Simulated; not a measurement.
**C2H2FI (SMILES F/C=C\I): HF/STO-3G**

Aim: the vertical singlet–triplet gap of C2H2FI at HF/STO-3G, from 2 runs. 

The calculation is run with an electronic-structure code.

76 further runs of the same task are left out: 1 that didn't finish, 75 set aside as unsound or not needed. Runs told in other sessions of the task aren't counted.

### Step 1. The molecule

C2H2FI: 6 atoms, total charge 0, spin state singlet. As SMILES, `F/C=C\I`. The coordinates come from a PBE0-D4/def2-TZVP relaxation.

Bond lengths: F1–C2 1.327 Å, C2–C3 1.319 Å, C3–I4 2.062 Å, C2–H5 1.085 Å, C3–H6 1.080 Å. Angles: F1–C2–C3 123.6°, C2–C3–I4 123.8°, F1–C2–H5 113.0°, C3–C2–H5 123.4°, C2–C3–H6 120.1°, I4–C3–H6 116.1°.

### Step 2. A single-point energy at HF/STO-3G

File molecule.yaml:

```yaml
crystal:
  periodic: [false, false, false]
  atoms:
    - {symbol: F, position_ang: [0.570800, -0.814500, -1.406100]}
    - {symbol: C, position_ang: [0.653000, -0.030300, -0.338500]}
    - {symbol: C, position_ang: [-0.359500, 0.204900, 0.473800]}
    - {symbol: I, position_ang: [-2.240600, -0.602600, 0.226400]}
    - {symbol: H, position_ang: [1.640500, 0.397900, -0.202700]}
    - {symbol: H, position_ang: [-0.229200, 0.853400, 1.327300]}
basis:
  gaussian: {orbitals: STO-3G}
total_charge: 0
hamiltonian: {xc: hf}
accuracy: high
output: {orbitals: {seedname: orbitals}}
```

Command:

```bash
$ dft run molecule.yaml --threads 1 --pin off --max-ram 2610MiB --events-out events.jsonl --progress --plain --runs-dir runs
```

The log of the run:

```text
Warning: RAYON_NUM_THREADS=1 ignored (pool sized by the plan → 1); use --threads N
Functional definition: HF
  name "HF"
  exchange = exact_x
  correlation = 0
691 factors; integrals over basis functions are off by at most 9.9e-9 eV
mean field evaluation 1: about -191148.3502 eV, gradient 2.2e1 eV
mean field evaluation 2: about -191148.5014 eV, gradient 2.2e1 eV
mean field evaluation 4: about -191150.5143 eV, gradient 1.7e0 eV
mean field evaluation 8: about -191150.5314 eV, gradient 3.5e-2 eV
mean field -191150.53139640 eV, -7024.6524623340 hartree, gradient 1.1e-8 eV, S^2 0.000000; 0 other end points of the search recorded, 0 dependent functions left out
reference -191150.53139640 eV, -7024.6524623340 hartree; 38, 38 occupied and 6, 6 virtual orbitals, 691 factors
Total energy: -191150.53139640 eV, -7024.6524623340 hartree
```

It took 0.5 s on 1 thread of Arm Neoverse V2, shared host; peak memory 0.099 GiB.

### Step 3. The triplet

File run.yaml:

```yaml
crystal:
  periodic: [false, false, false]
  atoms:
    - {symbol: F, position_ang: [0.570800, -0.814500, -1.406100]}
    - {symbol: C, position_ang: [0.653000, -0.030300, -0.338500]}
    - {symbol: C, position_ang: [-0.359500, 0.204900, 0.473800]}
    - {symbol: I, position_ang: [-2.240600, -0.602600, 0.226400]}
    - {symbol: H, position_ang: [1.640500, 0.397900, -0.202700]}
    - {symbol: H, position_ang: [-0.229200, 0.853400, 1.327300]}
basis:
  gaussian:
    orbitals: STO-3G
magnetization:
  spin_polarized: true
  initial_magnetization: 2
hamiltonian:
  xc: hf
accuracy: high
output: {orbitals: {seedname: orbitals}}
```

Command:

```bash
$ dft run run.yaml --threads 1 --pin off --max-ram 2610MiB --events-out events.jsonl --progress --plain --runs-dir runs
```

The log of the run:

```text
Warning: RAYON_NUM_THREADS=1 ignored (pool sized by the plan → 1); use --threads N
[... 4 set-up lines as earlier in the session ...]
691 factors; integrals over basis functions are off by at most 9.9e-9 eV
mean field evaluation 1: about -191140.8002 eV, gradient 1.8e1 eV
mean field evaluation 2: about -191141.0049 eV, gradient 1.8e1 eV
mean field evaluation 4: about -191143.8187 eV, gradient 2.0e0 eV
mean field evaluation 8: about -191144.2018 eV, gradient 3.0e-1 eV
mean field evaluation 16: about -191144.2057 eV, gradient 3.6e-2 eV
mean field evaluation 32: about -191146.8839 eV, gradient 4.6e-5 eV
mean field -191146.88386990 eV, -7024.5184182075 hartree, gradient 1.6e-8 eV, S^2 2.030336; 0 other end points of the search recorded, 0 dependent functions left out
reference -191146.88386990 eV, -7024.5184182075 hartree; 39, 37 occupied and 5, 7 virtual orbitals, 691 factors
Total energy: -191146.88386990 eV, -7024.5184182075 hartree
```

It took 1.3 s on 1 thread of Arm Neoverse V2, shared host; peak memory 0.13 GiB.

### Step 4. What came out

Level: HF/STO-3G.

| quantity | value |
| --- | --- |
| singlet: total energy | -7024.65246 Eh |
| singlet: HOMO energy | -7.05 eV |
| singlet: LUMO energy | 8.10 eV |
| singlet: HOMO–LUMO gap | 15.15 eV |
| triplet: total energy | -7024.51842 Eh |
| triplet: HOMO energy (highest over α and β) | -4.94 eV |
| triplet: LUMO energy (lowest over α and β) | 4.23 eV |
| triplet: ⟨S²⟩ | 2.030 |
| vertical energy of the triplet above the singlet | 3.648 eV |

In words: At this shape the triplet lies 3.65 eV (352 kJ/mol) above the singlet. In a minimal basis such a difference can be off by several eV, whatever the method. Relativity is left out (singlet) although the molecule holds a heavy atom. Relativity is left out (triplet) although the molecule holds a heavy atom.
